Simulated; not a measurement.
# Zr2P: one candidate structure

Where does Zr2P go from the start given, marcasite type (Pnnm, No. 58)?

Program: an electronic-structure code. Level of theory: DFT PBE, scalar-relativistic, plane waves, PAW. These are calculated values, not measurements.

1 further run of the same task is left out (it didn't finish).

## Step 1: The system as given

Symmetry: Pnnm, No. 58, orthorhombic system. Conventional cell: a = 4.605 Å, b = 5.620 Å, c = 3.508 Å, α = 90.00°, β = 90.00°, γ = 90.00°. Around Zr (site symmetry m) lie 1 Zr at 2.29 Å and 3 P at 2.32 to 2.33 Å. P (site symmetry 2/m) has 6 Zr at 2.32 to 2.33 Å as nearest neighbours.

Structure file:

```
CELL_PARAMETERS angstrom
4.60459 0.00000 0.00000
0.00000 5.61987 0.00000
0.00000 0.00000 3.50830
ATOMIC_POSITIONS crystal
Zr 0.20040 0.37870 0.00000
Zr 0.79960 0.62130 0.00000
Zr 0.70040 0.12130 0.50000
Zr 0.29960 0.87870 0.50000
P 0.00000 0.00000 0.00000
P 0.50000 0.50000 0.50000
```

## Step 2: A first look at the start

Contents of input.yaml:

```yaml
crystal:
  lattice:
    - [4.6045899483, 0.0, 0.0]
    - [0.0, 5.6198664972, 0.0]
    - [0.0, 0.0, 3.5082984747]
  atoms:
    - { symbol: Zr, position: [0.2004, 0.3787, 0.0] }
    - { symbol: Zr, position: [0.7996, 0.6213, 0.0] }
    - { symbol: Zr, position: [0.7004, 0.1213, 0.5] }
    - { symbol: Zr, position: [0.2996, 0.8787, 0.5] }
    - { symbol: P, position: [0.0, 0.0, 0.0] }
    - { symbol: P, position: [0.5, 0.5, 0.5] }
basis:
  ecutwfc: 420
kpoints:
  mp_grid: { grid: [4, 4, 6] }
hamiltonian:
  xc: pbe
scf:
  occupations: { method: gaussian, width: 0.1 }
  lower_state_search: "off"
output:
  forces: true
  stress: true
  eigenvalues: true
```

The run is started by

```bash
$ dft run input.yaml --threads 1 --pin off --max-ram 2560MiB --backend cpu --events-out ev --progress --plain --runs-dir out
```

What it wrote, shortened:

```text
[...]
SCF converged after 6 iterations
Free energy (F): -18244.455684 eV
[...]
E sigma→0 (E₀):  -18244.446707 eV
Entropy (-TS):   -0.017953 eV (-2.992 meV/atom)
Fermi energy:    18.240664 eV
[...]
--- Forces (eV/Å), atoms counted from 1 ---
  atom   1  Zr     0.91532858    -1.37774640     0.00000000
  atom   2  Zr    -0.91532858     1.37774640     0.00000000
  atom   3  Zr     0.91532858     1.37774640     0.00000000
  atom   4  Zr    -0.91532858    -1.37774640     0.00000000
  atom   5  P      0.00000000     0.00000000     0.00000000
  atom   6  P     -0.00000000     0.00000000     0.00000000
[...]
--- Stress (GPa, compression-positive) ---
       82.262139       0.000000       0.000000
        0.000000      67.882538       0.000000
        0.000000       0.000000      50.566183
  P = ⅓ Tr σ = 66.9036 GPa (669.036 kbar)
--- Band table (eV; the first three rows and the last of 36) ---
[...]
```

It took 6.8 s on 1 thread of Arm Neoverse V1, shared host; peak memory 0.37 GiB.

Read-out: pressure 66.9 GPa, largest force 1.65 eV/Å, gap on this mesh none (metal). Stress or forces are large, so a loose relaxation on a coarse mesh comes first.

## Step 3: Rough relaxation on the coarse mesh

Changes to input.yaml since step 2:

```diff
@@ -25 +25,6 @@
   eigenvalues: true
+relax:
+  adjacent_minimum: "off"
+  f_tol: 0.04
+  max_steps: 70
+  cell: { stress_tol: 0.4 }
```

The run is started by

```bash
$ dft run input.yaml --threads 1 --pin off --max-ram 2560MiB --backend cpu --events-out ev --progress --plain --runs-dir out
```

What it wrote:

```text
Warning: RAYON_NUM_THREADS=1 ignored (pool sized by the plan → 1); use --threads N
Engine: dft, aarch64-unknown-linux-gnu
Pseudopotentials: kind: paw
Pseudopotential: Zr, paw, valence charge 12, recommended cutoff 420 eV (normal), Zr.paw
Pseudopotential: P, paw, valence charge 5, recommended cutoff 420 eV (normal), P.paw
Functional definition: PBE
  parameter kappa = 0.804
  parameter beta = 0.06672455060314922
  exchange = pbe_x(kappa = kappa, mu = beta*pi^2/3)
  correlation = pbe_c(beta = beta)
Crystal: 6 atoms, lattice volume = 90.785 Å³
Basis set: ecut = 420 eV, 1767 PW (Γ), exchange–correlation on 64×80×48 points (8 copies of the dense FFT grid, shifted against one another)
Bands: 35, of which v1, the nominal top of the filled ones, is band 29 counted from 1 (28 counted from 0)
Symmetry: 8 space group operations
Space group: Pnnm (ITA 58), of the structure as read, at distance tolerance 4.5e-5 Å
k-points: 36 of 96
Non-local potential: Zr, projectors of the file, l = 0: 3, l = 1: 2, l = 2: 2, l = 3: 2
Non-local potential: P, projectors of the file, l = 0: 2, l = 1: 2, l = 2: 2
PAW form: soft (Blöchl's): semilocal exchange-correlation on the pseudo side does not see the compensation charge
PAW one-centre angular grid: Zr, 590 points (default); XC on 64 Gauss nodes
PAW one-centre angular grid: P, 110 points (default); XC on 64 Gauss nodes
Initial density: superposition of atomic densities (neutral atoms: chi_scale 0, normalization atom), corrected by the library's trained network
Initial wavefunctions: pseudopotential atomic-orbital guess
Functional: x = pbe(κ = 0.804, μ = 0.2195149727645171), c = pbe(β = 0.06672455060314922)
SCF iter   1: F=—  HF=-18244.453892 eV  |F-HF|=—  |Δ(HF+E_count)|=         —  Δρ=6.89e-3  dr2=2.39e-2  ethr=1.77e-3  ⟨swp⟩=5.9  Hψ=5465  notcnv=0
preconditioner: auto → Kerker (q_TF=auto, 2.532 Å⁻¹)  [metal: Δε(μ)=0.073 eV  Ē_g=6.021 eV  σ=0.100 eV  W_gap=0.39  n_scr=28 (ndim 8)  ℏωp=19.9 eV  f_vac=0.000  D(μ)=3.59/eV (n_scr^D=32)]
SCF iter   2: F=—  HF=-18244.456954 eV  |F-HF|=—  |Δ(HF+E_count)|=   3.06e-3  Δρ=4.09e-3  dr2=9.23e-3  ethr=4.12e-5  ⟨swp⟩=1.7  Hψ=1747  notcnv=0
SCF iter   3: F=—  HF=-18244.455742 eV  |F-HF|=—  |Δ(HF+E_count)|=   1.21e-3  Δρ=5.22e-4  dr2=2.89e-4  ethr=1.59e-5  ⟨swp⟩=2.4  Hψ=2238  notcnv=0
SCF iter   4: F=—  HF=-18244.455672 eV  |F-HF|=—  |Δ(HF+E_count)|=   6.98e-5  Δρ=1.50e-4  dr2=2.64e-5  ethr=4.98e-7  ⟨swp⟩=2.6  Hψ=1735  notcnv=0
SCF iter   5: F=—  HF=-18244.455684 eV  |F-HF|=—  |Δ(HF+E_count)|=   1.14e-5  Δρ=3.92e-5  dr2=1.19e-6  ethr=4.55e-8  ⟨swp⟩=2.1  Hψ=1614  notcnv=0
SCF iter   6: F=-18244.455684 eV  HF=-18244.455684 eV  |F-HF|=3.24e-9  |Δ(HF+E_count)|=   1.51e-7  Δρ=5.93e-6  dr2=2.90e-8  ethr=1.72e-10  ⟨swp⟩=8.9  Hψ=5823  notcnv=0
SCF 1 converged in 6 iterations: F = -18244.455684 eV  dr2 = 2.90e-8
relax step   1: F+E_penalty+E_count = -18244.45568372 eV  Δ(F+E_penalty+E_count) = +0.000e0 eV  max|allowed force component| = 1.378e0 eV/Å  Δτ_max = 0.0000 Å  P = +66.904 GPa  Ω = 90.785 Å³  (6 SCF iters, dr2 threshold 1.00e-7 eV, accepted)
Crystal: 6 atoms, lattice volume = 101.587 Å³
Basis set: ecut = 420 eV, 1955 PW (Γ), exchange–correlation on 64×80×48 points (8 copies of the dense FFT grid, shifted against one another)
Initial density: handed on by an earlier stage of this run
Initial wavefunctions: those handed on with the density
iter 1 solved again at ethr=1.40e-4 eV; its pass at ethr=3.10e-3 eV (dr2=8.10e-2 eV) is discarded
SCF iter   1: F=—  HF=-18248.135518 eV  |F-HF|=—  |Δ(HF+E_count)|=         —  Δρ=8.63e-3  dr2=8.15e-2  ethr=1.40e-4  ⟨swp⟩=1.1  Hψ=6421  notcnv=0
preconditioner: auto → Kerker (q_TF=auto, 2.485 Å⁻¹)  [metal: Δε(μ)=0.013 eV  Ē_g=5.623 eV  σ=0.100 eV  W_gap=0.07  n_scr=28 (ndim 8)  ℏωp=18.8 eV  f_vac=0.000  D(μ)=5.15/eV (n_scr^D=42)]
SCF iter   2: F=—  HF=-18248.117138 eV  |F-HF|=—  |Δ(HF+E_count)|=   1.84e-2  Δρ=5.12e-3  dr2=3.13e-2  ethr=1.40e-4  ⟨swp⟩=1.0  Hψ=1260  notcnv=0
SCF iter   3: F=—  HF=-18248.107164 eV  |F-HF|=—  |Δ(HF+E_count)|=   9.97e-3  Δρ=8.36e-4  dr2=1.05e-3  ethr=5.40e-5  ⟨swp⟩=2.0  Hψ=1813  notcnv=0
SCF iter   4: F=—  HF=-18248.106955 eV  |F-HF|=—  |Δ(HF+E_count)|=   2.10e-4  Δρ=1.74e-4  dr2=2.68e-5  ethr=1.81e-6  ⟨swp⟩=2.2  Hψ=1746  notcnv=0
SCF iter   5: F=—  HF=-18248.106987 eV  |F-HF|=—  |Δ(HF+E_count)|=   3.28e-5  Δρ=3.17e-5  dr2=1.23e-6  ethr=4.62e-8  ⟨swp⟩=2.2  Hψ=1800  notcnv=0
SCF iter   6: F=-18248.106987 eV  HF=-18248.106987 eV  |F-HF|=7.99e-9  |Δ(HF+E_count)|=   5.16e-8  Δρ=6.38e-6  dr2=4.35e-8  ethr=1.03e-9  ⟨swp⟩=6.3  Hψ=5202  notcnv=0
SCF 2 converged in 6 iterations: F = -18248.106987 eV  dr2 = 4.35e-8
relax step   2: F+E_penalty+E_count = -18248.10698727 eV  Δ(F+E_penalty+E_count) = -3.651e0 eV  max|allowed force component| = 1.233e0 eV/Å  Δτ_max = 0.0189 Å  P = +35.396 GPa  Ω = 101.587 Å³  energy of the carried Pulay correction = -4.333e-3 eV  (6 SCF iters, dr2 threshold 6.00e-7 eV, accepted)
Crystal: 6 atoms, lattice volume = 111.390 Å³
Basis set: ecut = 420 eV, 2165 PW (Γ), exchange–correlation on 64×80×48 points (8 copies of the dense FFT grid, shifted against one another)
iter 1 solved again at ethr=1.00e-4 eV; its pass at ethr=3.10e-3 eV (dr2=5.82e-2 eV) is discarded
SCF iter   1: F=—  HF=-18250.216063 eV  |F-HF|=—  |Δ(HF+E_count)|=         —  Δρ=7.91e-3  dr2=5.83e-2  ethr=1.00e-4  ⟨swp⟩=1.9  Hψ=6681  notcnv=0
preconditioner: auto → Kerker (q_TF=auto, 2.447 Å⁻¹)  [metal: Δε(μ)=0.004 eV  Ē_g=5.382 eV  σ=0.100 eV  W_gap=0.03  n_scr=32 (ndim 8)  ℏωp=17.9 eV  f_vac=0.000  D(μ)=7.14/eV (n_scr^D=72)]
SCF iter   2: F=—  HF=-18250.206917 eV  |F-HF|=—  |Δ(HF+E_count)|=   9.15e-3  Δρ=4.78e-3  dr2=2.25e-2  ethr=1.00e-4  ⟨swp⟩=1.1  Hψ=1262  notcnv=0
SCF iter   3: F=—  HF=-18250.201650 eV  |F-HF|=—  |Δ(HF+E_count)|=   5.27e-3  Δρ=6.15e-4  dr2=5.73e-4  ethr=3.88e-5  ⟨swp⟩=2.1  Hψ=1811  notcnv=0
SCF iter   4: F=—  HF=-18250.201697 eV  |F-HF|=—  |Δ(HF+E_count)|=   4.73e-5  Δρ=1.02e-4  dr2=1.00e-5  ethr=9.88e-7  ⟨swp⟩=2.2  Hψ=1825  notcnv=0
SCF iter   5: F=-18250.201699 eV  HF=-18250.201699 eV  |F-HF|=9.73e-9  |Δ(HF+E_count)|=   1.33e-6  Δρ=2.25e-5  dr2=5.52e-7  ethr=1.03e-9  ⟨swp⟩=8.3  Hψ=6372  notcnv=0
SCF 3 converged in 5 iterations: F = -18250.201699 eV  dr2 = 5.52e-7
relax step   3: F+E_penalty+E_count = -18250.20169879 eV  Δ(F+E_penalty+E_count) = -2.095e0 eV  max|allowed force component| = 8.273e-1 eV/Å  Δτ_max = 0.0503 Å  P = +18.173 GPa  Ω = 111.390 Å³  energy of the carried Pulay correction = -7.868e-3 eV  (5 SCF iters, dr2 threshold 6.00e-7 eV, accepted)
[... from here on, the SCF cycles and remarks between the steps are left out ...]
relax step   4: F+E_penalty+E_count = -18251.33516430 eV  Δ(F+E_penalty+E_count) = -1.133e0 eV  max|allowed force component| = 4.804e-1 eV/Å  Δτ_max = 0.0572 Å  P = +7.792 GPa  Ω = 119.520 Å³  energy of the carried Pulay correction = -1.055e-2 eV  (6 SCF iters, dr2 threshold 6.00e-7 eV, accepted)
relax step   5: F+E_penalty+E_count = -18251.75166626 eV  Δ(F+E_penalty+E_count) = -4.165e-1 eV  max|allowed force component| = 3.153e-1 eV/Å  Δτ_max = 0.0343 Å  P = +2.255 GPa  Ω = 124.651 Å³  energy of the carried Pulay correction = -1.215e-2 eV  (6 SCF iters, dr2 threshold 6.00e-7 eV, accepted)
relax step   6: F+E_penalty+E_count = -18251.85284316 eV  Δ(F+E_penalty+E_count) = -1.012e-1 eV  max|allowed force component| = 1.410e-1 eV/Å  Δτ_max = 0.0283 Å  P = -0.098 GPa  Ω = 127.133 Å³  energy of the carried Pulay correction = -1.289e-2 eV  (5 SCF iters, dr2 threshold 6.00e-7 eV, accepted)
relax step   7: F+E_penalty+E_count = -18251.85892547 eV  Δ(F+E_penalty+E_count) = -6.082e-3 eV  max|allowed force component| = 4.245e-2 eV/Å  Δτ_max = 0.0272 Å  P = +0.755 GPa  Ω = 126.851 Å³  energy of the carried Pulay correction = -1.281e-2 eV  (5 SCF iters, dr2 threshold 6.00e-7 eV, accepted)
relax step   8: F+E_penalty+E_count = -18251.86273783 eV  Δ(F+E_penalty+E_count) = -3.812e-3 eV  max|allowed force component| = 5.835e-2 eV/Å  Δτ_max = 0.0179 Å  P = -0.102 GPa  Ω = 127.537 Å³  energy of the carried Pulay correction = -1.301e-2 eV  (5 SCF iters, dr2 threshold 6.00e-7 eV, accepted)
relax step   9: F+E_penalty+E_count = -18251.86520520 eV  Δ(F+E_penalty+E_count) = -2.467e-3 eV  max|allowed force component| = 1.997e-2 eV/Å  Δτ_max = 0.0191 Å  P = -0.098 GPa  Ω = 127.918 Å³  energy of the carried Pulay correction = -1.312e-2 eV  (5 SCF iters, dr2 threshold 2.13e-7 eV, accepted)
relax step  10: F+E_penalty+E_count = -18251.95157269 eV  Δ(F+E_penalty+E_count) = -8.637e-2 eV  max|allowed force component| = 1.973e-2 eV/Å  Δτ_max = 0.0000 Å  P = +0.623 GPa  Ω = 127.918 Å³  stress off target by 1.56e0 GPa  SCF on the basis re-selected at this cell (its energy is not comparable with the rows above)  (5 SCF iters)
relax step  11: F+E_penalty+E_count = -18251.95908699 eV  Δ(F+E_penalty+E_count) = -7.514e-3 eV  max|allowed force component| = 9.820e-3 eV/Å  Δτ_max = 0.0059 Å  P = +0.006 GPa  Ω = 128.470 Å³  energy of the carried Pulay correction = -7.824e-5 eV  (5 SCF iters, dr2 threshold 6.00e-7 eV, accepted)
iter 1 solved again at ethr=1.41e-7 eV; its pass at ethr=3.10e-3 eV (dr2=8.17e-5 eV) is discarded
SCF iter   1: F=—  HF=-18251.959184 eV  |F-HF|=—  |Δ(HF+E_count)|=         —  Δρ=1.59e-5  dr2=5.09e-8  ethr=1.41e-7  ⟨swp⟩=4.3  Hψ=9725  notcnv=0
preconditioner: auto → Kerker (q_TF=auto, 2.390 Å⁻¹)  [metal: Δε(μ)=0.014 eV  Ē_g=5.078 eV  σ=0.100 eV  W_gap=0.08  n_scr=34 (ndim 8)  ℏωp=16.7 eV  f_vac=0.000  D(μ)=6.20/eV (n_scr^D=54)]
SCF iter   2: F=—  HF=-18251.959180 eV  |F-HF|=—  |Δ(HF+E_count)|=   4.15e-6  Δρ=8.39e-6  dr2=2.06e-8  ethr=8.78e-11  ⟨swp⟩=3.4  Hψ=2600  notcnv=0
SCF iter   3: F=-18251.959180 eV  HF=-18251.959180 eV  |F-HF|=3.86e-10  |Δ(HF+E_count)|=   1.32e-7  Δρ=9.11e-7  dr2=1.76e-9  ethr=6.62e-12  ⟨swp⟩=6.1  Hψ=6396  notcnv=0
SCF 12 converged in 3 iterations: F = -18251.959180 eV  dr2 = 1.76e-9
relax step  12: F+E_penalty+E_count = -18251.95917983 eV  Δ(F+E_penalty+E_count) = -9.284e-5 eV  max|allowed force component| = 9.820e-3 eV/Å  Δτ_max = 0.0000 Å  P = +0.006 GPa  Ω = 128.470 Å³  stress off target by 2.31e-1 GPa  SCF on the basis re-selected at this cell (its energy is not comparable with the rows above)  (3 SCF iters)
basis re-selected at this cell: Δ(F+E_penalty+E_count) = -9.284e-5 eV, ΔP = -0.000 GPa vs the last step (what re-selecting the basis moved, of the pressure what is left beyond the Pulay correction that the steps carried, after the strain that the cell walked since its last selection, with what the two solves' SCF thresholds leave and, on support functions, any second-order correction that the steps lacked; it is no measure of the basis error at this ecutwfc). This SCF's stress stands 2.31e-1 GPa from its target on what of the cell is left free (relax.cell.stress_tol is 4.00e-1 GPa) and its largest allowed force component is 9.82e-3 eV/Å (relax.f_tol is 4.00e-2 eV/Å): within both
SCF converged after 3 iterations
Free energy (F): -18251.959180 eV
Harris-Foulkes:  -18251.959180 eV  (|F-HF|=3.86e-10)
Internal energy: -18251.928156 eV  (E = F + TS)
E sigma→0 (E₀):  -18251.943668 eV
Entropy (-TS):   -0.031024 eV (-5.171 meV/atom)
Fermi energy:    12.173591 eV
--- Per-component energies (eV) ---
  E_band       = -425.985984
  E_kinetic    = 1476.582909
  E_local      = -2887.470521  (includes V_loc(G=0)·N_el)
  E_nonlocal   = 386.562291
  E_hartree    = 911.662470
  E_xc         = -772.453131
  E_vxc        = -888.982936  (∫ρ·V_xc dr)
  E_paw        = -12954.586190  (= ΣΔE_a)
  E_vpaw       = -336.002491  (= ΣTr[D̂ρ^β])
  E_aug_tail   = 0.000104  (compensation charges beyond the density's cutoff)
  E_ewald      = -4412.226088
  E_smearing   = -0.031024  (= −TS)
  E_closure    = -0.000000  (closes the sum)
  Σ components = -18251.959180   (vs F -18251.959180, Δ=0.00e0)
--- Forces (eV/Å), atoms counted from 1 ---
  atom   1  Zr    -0.00508798    -0.00981975     0.00000000
  atom   2  Zr     0.00508798     0.00981975     0.00000000
  atom   3  Zr    -0.00508798     0.00981975     0.00000000
  atom   4  Zr     0.00508798    -0.00981975     0.00000000
  atom   5  P     -0.00000000     0.00000000     0.00000000
  atom   6  P      0.00000000     0.00000000     0.00000000
  max |Σ_I F_I| component: 7.89e-31 eV/Å
--- Stress (GPa, compression-positive) ---
        0.230690       0.000000       0.000000
        0.000000      -0.144623       0.000000
        0.000000       0.000000      -0.067316
  P = ⅓ Tr σ = 0.0062 GPa (0.062 kbar)
--- Band table (eV; the first three rows and the last of 36) ---
  k-point 0: bands = ["-36.6821", "-36.6373", "-36.6357", "-36.6304", "-15.0204", "-14.8489", "-14.8417", "-14.7295", "-14.7263", "-14.7158", "-14.6350", "-14.6210", "-14.6017", "-14.5993", "-14.4885", "-14.4734", "0.7161", "2.0138", "7.1559", "7.5222", "8.6462", "8.8535", "9.2219", "9.6775", "10.3423", "10.4741", "11.8894", "12.2398", "12.4194", "12.5815", "13.0155", "13.0244", "13.1011", "13.2342", "13.8962"]
  k-point 1: bands = ["-36.6761", "-36.6373", "-36.6325", "-36.6279", "-14.9939", "-14.8279", "-14.8277", "-14.7605", "-14.7259", "-14.7252", "-14.6809", "-14.6699", "-14.6644", "-14.6055", "-14.4915", "-14.4821", "0.9207", "2.0379", "7.4719", "7.8217", "8.2391", "8.7098", "9.1707", "9.3583", "10.0547", "10.9892", "11.8657", "12.0340", "12.2541", "12.3637", "12.7040", "13.0329", "13.3319", "13.3458", "14.4191"]
  k-point 2: bands = ["-36.6619", "-36.6395", "-36.6258", "-36.6232", "-14.9340", "-14.8447", "-14.8000", "-14.7915", "-14.7752", "-14.7596", "-14.7565", "-14.7549", "-14.6961", "-14.6411", "-14.5018", "-14.5011", "1.3972", "2.0303", "7.5269", "8.1852", "8.1970", "8.4140", "8.7781", "9.0075", "10.6276", "11.0563", "11.1683", "11.5461", "11.8173", "12.1340", "13.5427", "13.7882", "13.8849", "14.3096", "14.5157"]
  k-point 35: bands = ["-36.6409", "-36.6409", "-36.6284", "-36.6284", "-14.9715", "-14.9715", "-14.9028", "-14.9028", "-14.7058", "-14.7058", "-14.6999", "-14.6999", "-14.6529", "-14.6529", "-14.5139", "-14.5139", "1.8095", "1.8095", "7.7689", "7.7689", "8.2098", "8.2098", "8.8115", "8.8115", "10.9267", "10.9267", "11.1244", "11.1244", "12.6621", "12.6621", "13.7053", "13.7053", "13.9780", "13.9780", "15.4536"]
--- Relaxed structure (10 steps of the walk, 10 accepted, 2 SCFs on fresh bases) ---
  F+E_penalty+E_count = -18251.95917983 eV   max|allowed force component| = 9.820e-3 eV/Å   (the final SCF, on the basis selected at the relaxed cell)
  cell:  # Å, volume = 128.4701 Å³
    - [5.79288684092161, 0.0, 0.0]
    - [0.0, 6.167838473107903, 0.0]
    - [0.0, 0.0, 3.5956224485171853]
  atoms:
    - { symbol: Zr, position: [0.2328274306347144, 0.3540425380417035, 0.0] }
    - { symbol: Zr, position: [0.7671725693652857, 0.6459574619582964, 0.0] }
    - { symbol: Zr, position: [0.7328274306347143, 0.1459574619582965, 0.5] }
    - { symbol: Zr, position: [0.26717256936528555, 0.8540425380417033, 0.5] }
    - { symbol: P, position: [2.8255341335289715e-19, -6.430770630261349e-19, 0.0] }
    - { symbol: P, position: [0.5, 0.5, 0.5] }
```

Run time: 1.8 min. Hardware: 1 thread of Arm Neoverse V1, shared host; peak memory 0.42 GiB.

Step by step:

```csv
step,energy from step 1 (eV/cell),largest force component (eV/Å),pressure (GPa),volume (Å³)
1,0.0000,1.3777,66.90,90.78
2,-3.6513,1.2333,35.40,101.59
3,-5.7460,0.8273,18.17,111.39
4,-6.8795,0.4804,7.79,119.52
5,-7.2960,0.3153,2.25,124.65
6,-7.3972,0.1411,-0.10,127.13
7,-7.4032,0.0424,0.75,126.85
8,-7.4071,0.0584,-0.10,127.54
9,-7.4095,0.0200,-0.10,127.92
10,-7.4959,0.0197,0.62,127.92
11,-7.5034,0.0098,0.01,128.47
12,-7.5035,0.0098,0.01,128.47
```

Step 1 is the start. Steps 10, 12 each repeat the geometry before them on a plane-wave basis chosen anew, so the energy can jump there without any move.

|  | before | after | change |
| --- | --- | --- | --- |
| a (Å) | 4.605 | 5.793 | +25.8 % |
| b (Å) | 5.620 | 6.168 | +9.8 % |
| c (Å) | 3.508 | 3.596 | +2.5 % |
| volume (Å³/atom) | 15.13 | 21.41 | +41.5 % |
| shortest distance (Å) | 2.295 | 2.537 | +10.6 % |
| space group (0.01 Å) | Pnnm | Pnnm | same |

Forces and stress were held to the start's 8 operations: a distortion of lower symmetry was not tested.

(Part 1 of 2 ends here.)
